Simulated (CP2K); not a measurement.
**BH3O3 (boric acid): HF/3-21G**

What is the vertical singlet–triplet gap of BH3O3 (boric acid) at HF/3-21G? 

Program for the calculation: CP2K 2026.2.

2 further runs of the same task are left out: 1 that didn't finish, 1 set aside as unsound or not needed.

### 1 Starting point

BH3O3: 7 atoms, total charge 0, spin state singlet. SMILES: `OB(O)O`. Geometry: relaxed at PBE0-D4/def2-TZVP. This is a higher conformer, about 20 kJ/mol above the lowest found by a separate search.

Bond lengths: O1–B2 1.367 Å, B2–O3 1.360 Å, B2–O4 1.376 Å, O1–H5 0.957 Å, O3–H6 0.959 Å, O4–H7 0.957 Å. Angles: O1–B2–O3 116.5°, O1–B2–O4 125.2°, O3–B2–O4 118.3°, B2–O1–H5 115.3°, B2–O3–H6 111.6°, B2–O4–H7 115.8°.

### 2 A single-point energy at HF/3-21G

calc.inp

```
&GLOBAL
    PROJECT_NAME calc
    RUN_TYPE ENERGY
    PRINT_LEVEL MEDIUM
&END GLOBAL

&FORCE_EVAL
    METHOD QUICKSTEP
    &DFT
        BASIS_SET_FILE_NAME ./3_21g.basis
        POTENTIAL_FILE_NAME POTENTIAL
        &QS
            METHOD GAPW
            EPS_DEFAULT 1.0E-10
        &END QS
        &MGRID
            CUTOFF 280
            REL_CUTOFF 50
            NGRIDS 4
        &END MGRID
        &POISSON
            PERIODIC NONE
            POISSON_SOLVER MULTIPOLE
        &END POISSON
        &SCF
            SCF_GUESS ATOMIC
            EPS_SCF 1.0E-07
            MAX_SCF 80
            ADDED_MOS 3
            &DIAGONALIZATION
                ALGORITHM STANDARD
            &END DIAGONALIZATION
            &MIXING
                METHOD DIRECT_P_MIXING
                ALPHA 0.4
            &END MIXING
        &END SCF
        &XC
            &XC_FUNCTIONAL NONE
            &END XC_FUNCTIONAL
            &HF
                FRACTION 1
                &SCREENING
                    EPS_SCHWARZ 1.0E-10
                &END SCREENING
                &MEMORY
                    MAX_MEMORY 1050
                &END MEMORY
            &END HF
        &END XC
        &PRINT
            &MOMENTS
                PERIODIC F
                REFERENCE COM
                MAX_MOMENT 1
            &END MOMENTS
            &MO ON
                ENERGIES T
                OCCUPATION_NUMBERS T
                NDIGITS 6
                &EACH
                    QS_SCF 0
                &END EACH
                ADD_LAST NUMERIC
            &END MO
            &LOWDIN ON
            &END LOWDIN
            &HIRSHFELD OFF
            &END HIRSHFELD
            &MO_MOLDEN ON
                NDIGITS 8
            &END MO_MOLDEN
        &END PRINT
    &END DFT
    &SUBSYS
        &CELL
            ABC 9.7 9.1 10.1
            PERIODIC NONE
        &END CELL
        &COORD
            O     -1.109700     0.802600     0.321900
            B     -0.012200    -0.006800     0.228700
            O      0.501200    -0.469300     1.400100
            O      0.600700    -0.381300    -0.945400
            H     -1.457400     1.118600    -0.511500
            H      1.266800    -1.028200     1.254500
            H      0.210500    -0.035700    -1.748300
        &END COORD
        &TOPOLOGY
            &CENTER_COORDINATES
            &END CENTER_COORDINATES
        &END TOPOLOGY
        &KIND O
            BASIS_SET 3-21G
            POTENTIAL ALL
            LEBEDEV_GRID 194
            RADIAL_GRID 100
        &END KIND
        &KIND B
            BASIS_SET 3-21G
            POTENTIAL ALL
            LEBEDEV_GRID 194
            RADIAL_GRID 100
        &END KIND
        &KIND H
            BASIS_SET 3-21G
            POTENTIAL ALL
            LEBEDEV_GRID 194
            RADIAL_GRID 100
        &END KIND
    &END SUBSYS
&END FORCE_EVAL
```

Command:

```console
$ OMP_NUM_THREADS=1 cp2k.psmp calc.inp > calc.out
```

The log of the run:

```text
CP2K| version string:                                       CP2K version 2026.2
[...]
 GLOBAL| Method name                                                        CP2K
[...]
 GLOBAL| Run type                                                         ENERGY
[...]
 DFT| Spin restricted Kohn-Sham (RKS) calculation                            RKS
 DFT| Multiplicity                                                             1
[...]
 DFT| Charge                                                                   0
[...]
 QS| Method:                                                                GAPW
[...]
 QS| Density cutoff [a.u.]:                                                140.0
[...]
 QS| Relative density cutoff [a.u.]:                                        25.0
[...]
                             - Atoms:                                          7
[...]
                             - Spherical basis functions:                     42
[...]
 Number of electrons:                                                         32
[...]
     1 P_Mix/Diag. 0.40E+00    0.5     1.12456656      -250.4891279469 -2.50E+02
[...]
    16 DIIS/Diag.  0.12E-06    0.2     0.00000002      -249.7973502498  1.42E-13
  *** SCF run converged in    16 steps ***
[...]
  Overlap energy of the core charge distribution:               0.00001094773011
  Self energy of the core charge distribution:               -239.21412036902069
  Core Hamiltonian energy:                                    -23.00424243960424
  Hartree energy:                                              69.50566820583796
  Exchange-correlation energy:                                  0.00000000000000
  Hartree-Fock Exchange energy:                               -29.79786161083138
[...]
                     Mulliken Population Analysis
 #  Atom  Element  Kind  Atomic population                           Net charge
       1     O        1          8.731345                             -0.731345
       2     B        2          3.949808                              1.050192
       3     O        1          8.734684                             -0.734684
       4     O        1          8.757152                             -0.757152
       5     H        3          0.618559                              0.381441
       6     H        3          0.602463                              0.397537
       7     H        3          0.605989                              0.394011
 # Total charge                             32.000000                 -0.000000
[...]
  Dipole moment [Debye]
    X=  0.2073087E-01 Y=  0.2576692E+00 Z= -0.3944314E+01  Total=      3.9527762
 ENERGY| Total FORCE_EVAL ( QS ) energy [hartree]           -249.797350249827304
[...]
```

Wall time 4.8 s (1 thread of Arm Neoverse V1, shared host); peak memory 0.48 GiB.

### 3 The triplet, same level

qs.inp

```
&GLOBAL
  PROJECT_NAME qs
  RUN_TYPE ENERGY
  PRINT_LEVEL MEDIUM
&END GLOBAL

&FORCE_EVAL
  METHOD QS
  &DFT
    BASIS_SET_FILE_NAME ./3_21g.basis
    POTENTIAL_FILE_NAME POTENTIAL
    MULTIPLICITY 3
    UKS T
    &QS
      METHOD GAPW
      EPS_DEFAULT 1.0E-10
    &END QS
    &MGRID
      CUTOFF 280
      REL_CUTOFF 50
      NGRIDS 4
    &END MGRID
    &POISSON
      PERIODIC NONE
      POISSON_SOLVER MULTIPOLE
    &END POISSON
    &SCF
      SCF_GUESS ATOMIC
      EPS_SCF 1.0E-06
      MAX_SCF 30
      &OT
        MINIMIZER DIIS
        PRECONDITIONER FULL_SINGLE_INVERSE
      &END OT
      &OUTER_SCF
        EPS_SCF 1.0E-06
        MAX_SCF 8
      &END OUTER_SCF
    &END SCF
    &XC
      &XC_FUNCTIONAL NONE
      &END XC_FUNCTIONAL
      &HF
        FRACTION 1
        &SCREENING
          EPS_SCHWARZ 1.0E-10
        &END SCREENING
        &MEMORY
          MAX_MEMORY 1050
        &END MEMORY
      &END HF
    &END XC
    &PRINT
      &MOMENTS
        PERIODIC F
        REFERENCE COM
        MAX_MOMENT 1
      &END MOMENTS
      &MO_CUBES
        NLUMO 3
        NHOMO -1
        WRITE_CUBE F
      &END MO_CUBES
      &LOWDIN ON
      &END LOWDIN
      &HIRSHFELD OFF
      &END HIRSHFELD
    &END PRINT
  &END DFT
  &SUBSYS
    &CELL
      ABC 9.7 9.1 10.1
      PERIODIC NONE
    &END CELL
    &COORD
      O     -1.109700     0.802600     0.321900
      B     -0.012200    -0.006800     0.228700
      O      0.501200    -0.469300     1.400100
      O      0.600700    -0.381300    -0.945400
      H     -1.457400     1.118600    -0.511500
      H      1.266800    -1.028200     1.254500
      H      0.210500    -0.035700    -1.748300
    &END COORD
    &TOPOLOGY
      &CENTER_COORDINATES
      &END CENTER_COORDINATES
    &END TOPOLOGY
    &KIND O
      BASIS_SET 3-21G
      POTENTIAL ALL
      LEBEDEV_GRID 194
      RADIAL_GRID 100
    &END KIND
    &KIND B
      BASIS_SET 3-21G
      POTENTIAL ALL
      LEBEDEV_GRID 194
      RADIAL_GRID 100
    &END KIND
    &KIND H
      BASIS_SET 3-21G
      POTENTIAL ALL
      LEBEDEV_GRID 194
      RADIAL_GRID 100
    &END KIND
  &END SUBSYS
&END FORCE_EVAL
```

Command:

```console
$ OMP_NUM_THREADS=1 cp2k.psmp qs.inp > qs.out
```

The log of the run:

```text
CP2K| version string:                                       CP2K version 2026.2
[...]
 GLOBAL| Method name                                                        CP2K
[...]
 GLOBAL| Run type                                                         ENERGY
[...]
 DFT| Spin unrestricted (spin-polarized) Kohn-Sham calculation               UKS
 DFT| Multiplicity                                                             3
[...]
 DFT| Charge                                                                   0
[...]
 QS| Method:                                                                GAPW
[...]
 QS| Density cutoff [a.u.]:                                                140.0
[...]
 QS| Relative density cutoff [a.u.]:                                        25.0
[...]
                             - Atoms:                                          7
[...]
                             - Spherical basis functions:                     42
[...]
 Number of electrons:                                                         17
[...]
     1 OT DIIS     0.80E-01    0.6     0.39282702      -240.8981112776 -2.41E+02
[...]
     3 OT DIIS     0.80E-01    0.3     0.00000092      -249.4880695097 -2.66E-10
  *** SCF run converged in     3 steps ***
[...]
  Overlap energy of the core charge distribution:               0.00001094773011
  Self energy of the core charge distribution:               -239.21412036902069
  Core Hamiltonian energy:                                    -22.89544439251945
  Hartree energy:                                              69.66531197741604
  Exchange-correlation energy:                                  0.00000000000000
  Hartree-Fock Exchange energy:                               -29.72575184367849
[...]
                     Mulliken Population Analysis
 #  Atom  Element  Kind  Atomic population (alpha,beta) Net charge  Spin moment
       1     O        1         4.606561     3.579602    -0.186163     1.026959
       2     B        2         1.982791     1.983073     1.034136    -0.000282
       3     O        1         4.376528     4.329964    -0.706491     0.046564
       4     O        1         4.384855     4.340598    -0.725453     0.044257
       5     H        3         1.030036     0.197559    -0.227595     0.832477
       6     H        3         0.295639     0.287967     0.416394     0.007673
       7     H        3         0.323590     0.281237     0.395172     0.042353
 # Total charge and spin       17.000000    15.000000    -0.000000     2.000000
[...]
  Dipole moment [Debye]
    X=  0.1767455E+01 Y= -0.1275720E+01 Z= -0.5726627E+00  Total=      2.2537305
[...]
 HOMO - LUMO gap [eV] :   13.091165
 ENERGY| Total FORCE_EVAL ( QS ) energy [hartree]           -249.488069509747191
[...]
```

It took 89 s on 1 thread of Arm Neoverse V1, shared host; peak memory 0.51 GiB.

### 4 Summary of results

Level: HF/3-21G.

| quantity | value |
| --- | --- |
| singlet: total energy | -249.79735 Eh |
| singlet: dipole moment | 3.95 D |
| singlet: HOMO energy | -13.04 eV |
| singlet: LUMO energy | 5.94 eV |
| singlet: HOMO–LUMO gap | 18.98 eV |
| triplet: total energy | -249.48807 Eh |
| triplet: dipole moment | 2.25 D |
| triplet: HOMO energy (highest over α and β) | -3.31 eV |
| triplet: LUMO energy (lowest over α and β) | -0.57 eV |
| triplet: ⟨S²⟩ | 2.005 |
| vertical energy of the triplet above the singlet | 8.416 eV |

**Reading.** At this shape the triplet lies 8.42 eV (812 kJ/mol) above the singlet.
